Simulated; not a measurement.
# SF (Monosulfur monofluoride): UCCSDT(Q)/STO-3G

Aim: the electronic atomisation energy of SF (Monosulfur monofluoride) at UCCSDT(Q)/STO-3G, from 3 runs. 

The calculation is run with an electronic-structure code.

38 further runs of the same task are left out: 8 that didn't finish, 30 set aside as unsound or not needed.

### 1 The molecule

The species is SF (2 atoms), meant as a doublet with charge 0. SMILES: `F[S]`. Geometry: relaxed at GFN2-xTB.

Bond lengths: F1–S2 1.627 Å.

### 2 The energy at UCCSDT(Q)/STO-3G

job.yaml reads:

```yaml
basis:
  gaussian:
    orbitals: STO-3G
crystal:
  periodic: [false, false, false]
  atoms:
    - {symbol: F, position_ang: [0.000000, 0.000000, 0.000000]}
    - {symbol: S, position_ang: [0.000000, 0.000000, 1.626530]}
magnetization:
  spin_polarized: true
  initial_magnetization: 1
correlation:
  method: ccsdt_q
  frozen_orbitals: {F: 1, S: 5}
accuracy: high
scf:
  omitted_lower_state_checks: [cluster_reference, increment]
```

Launch:

```
dft run job.yaml --threads 1 --pin off --max-ram 2610MiB --events-out events.jsonl --progress --plain --runs-dir runs
```

Output:

```text
Warning: RAYON_NUM_THREADS=1 ignored (pool sized by the plan → 1); use --threads N
Functional definition: HF
  name "HF"
  exchange = exact_x
  correlation = 0
these checks for a lower state are left out or cut short: cluster_reference, increment
224 factors; integrals over basis functions are off by at most 3.0e-8 eV
mean field evaluation 1: about -13364.3075 eV, gradient 5.7e0 eV
mean field evaluation 2: about -13364.3673 eV, gradient 5.8e0 eV
mean field evaluation 4: about -13364.7855 eV, gradient 1.2e0 eV
mean field evaluation 8: about -13364.8416 eV, gradient 9.9e-3 eV
mean field evaluation 16: about -13364.7175 eV, gradient 2.9e0 eV
mean field -13364.84088657 eV, -491.1488435668 hartree, gradient 1.5e-8 eV, S^2 0.756336; 2 other end points of the search recorded, 0 dependent functions left out
6 core orbitals not correlated: weight in the atoms' cores, before any rotation towards them, 1.000 or more for the frozen orbitals, at most 0.000 for the correlated occupied ones
reference -13364.84088657 eV, -491.1488435668 hartree; 7, 6 occupied and 1, 2 virtual orbitals, 224 factors
second order -0.87296636 eV of doubles, -0.00000000 eV of singles
cycle   1  -1.07561904 eV  change   -2.0e-1 eV  update   6.2e-2
cycle   2  -1.24573360 eV  change   -1.7e-1 eV  update   3.0e-2
cycle   3  -1.30806437 eV  change   -6.2e-2 eV  update   1.9e-2
cycle   4  -1.33128651 eV  change   -2.3e-2 eV  update   9.6e-3
cycle   5  -1.33750116 eV  change   -6.2e-3 eV  update   2.3e-3
cycle   6  -1.33370543 eV  change    3.8e-3 eV  update   7.9e-4
cycle   7  -1.33440811 eV  change   -7.0e-4 eV  update   2.6e-4
cycle   8  -1.33469912 eV  change   -2.9e-4 eV  update   1.1e-4
cycle   9  -1.33451884 eV  change    1.8e-4 eV  update   4.7e-5
cycle  10  -1.33461209 eV  change   -9.3e-5 eV  update   2.0e-5
cycle  11  -1.33459423 eV  change    1.8e-5 eV  update   6.2e-6
cycle  12  -1.33459305 eV  change    1.2e-6 eV  update   1.7e-6
cycle  13  -1.33459326 eV  change   -2.1e-7 eV  update   5.5e-7
cycle  14  -1.33459357 eV  change   -3.1e-7 eV  update   2.2e-7
cycle  15  -1.33459370 eV  change   -1.4e-7 eV  update   6.9e-8
cycle  16  -1.33459373 eV  change   -2.8e-8 eV  update   2.6e-8
cycle  17  -1.33459350 eV  change    2.3e-7 eV  update   6.1e-8
cycle  18  -1.33459336 eV  change    1.3e-7 eV  update   3.1e-8
cycle  19  -1.33459331 eV  change    5.2e-8 eV  update   1.1e-8
cycle  20  -1.33459332 eV  change   -6.4e-9 eV  update   4.1e-9
cycle  21  -1.33459332 eV  change   -1.8e-9 eV  update   2.7e-9
cycle  22  -1.33459332 eV  change  -6.7e-10 eV  update   1.3e-9
perturbative correction 0.00000000 eV, 0.0000000000 hartree
Total energy: -13366.17547989 eV, -491.1978889668 hartree
Checks for a lower state left out: cluster_reference, increment
```

Run time: 0.38 s. Hardware: 1 thread of Arm Neoverse V1, shared host.

### 3 The F atom, same level

input.yaml reads:

```yaml
crystal:
  periodic: [false, false, false]
  atoms:
    - {symbol: F, position_ang: [0.000000, 0.000000, 0.000000]}
basis:
  gaussian:
    orbitals: STO-3G
magnetization:
  spin_polarized: true
  initial_magnetization: 1
correlation:
  method: ccsdt_q
  frozen_orbitals: {F: 1}
accuracy: high
scf:
  omitted_lower_state_checks: [cluster_reference, increment]
```

Run the same way, it converges to -97.98651 Eh (log not shown).

### 4 The S atom at the same level

in.yaml reads:

```yaml
crystal:
  periodic: [false, false, false]
  atoms:
    - {symbol: S, position_ang: [0.000000, 0.000000, 0.000000]}
basis:
  gaussian:
    orbitals: STO-3G
magnetization:
  spin_polarized: true
  initial_magnetization: 2
scf:
  omitted_lower_state_checks: [cluster_reference, increment]
accuracy: high
correlation:
  method: ccsdt_q
  frozen_orbitals: {S: 5}
```

Run the same way, it converges to -393.13022 Eh (log not shown).

### 5 Results

Level: UCCSDT(Q)/STO-3G, 6 core orbitals frozen.

```
                                             quantity          value
                               molecule: total energy  -491.19789 Eh
molecule: correlation energy (6 core orbitals frozen)      -49.0 mEh
          molecule: ⟨S²⟩ of the reference determinant          0.756
                              molecule: T1 diagnostic          0.024
                                 F atom: total energy   -97.98651 Eh
   F atom: correlation energy (1 core orbital frozen)        0.0 mEh
            F atom: ⟨S²⟩ of the reference determinant          0.750
                                F atom: T1 diagnostic          0.000
                                 S atom: total energy  -393.13022 Eh
  S atom: correlation energy (5 core orbitals frozen)        0.0 mEh
            S atom: ⟨S²⟩ of the reference determinant          2.000
                                S atom: T1 diagnostic          0.000
                        electronic atomisation energy       2.209 eV
```

What this shows: Taking the molecule apart into free atoms costs 2.21 eV (213 kJ/mol), before zero-point energy and without spin-orbit coupling. In a minimal basis such a difference can be off by several eV, whatever the method.
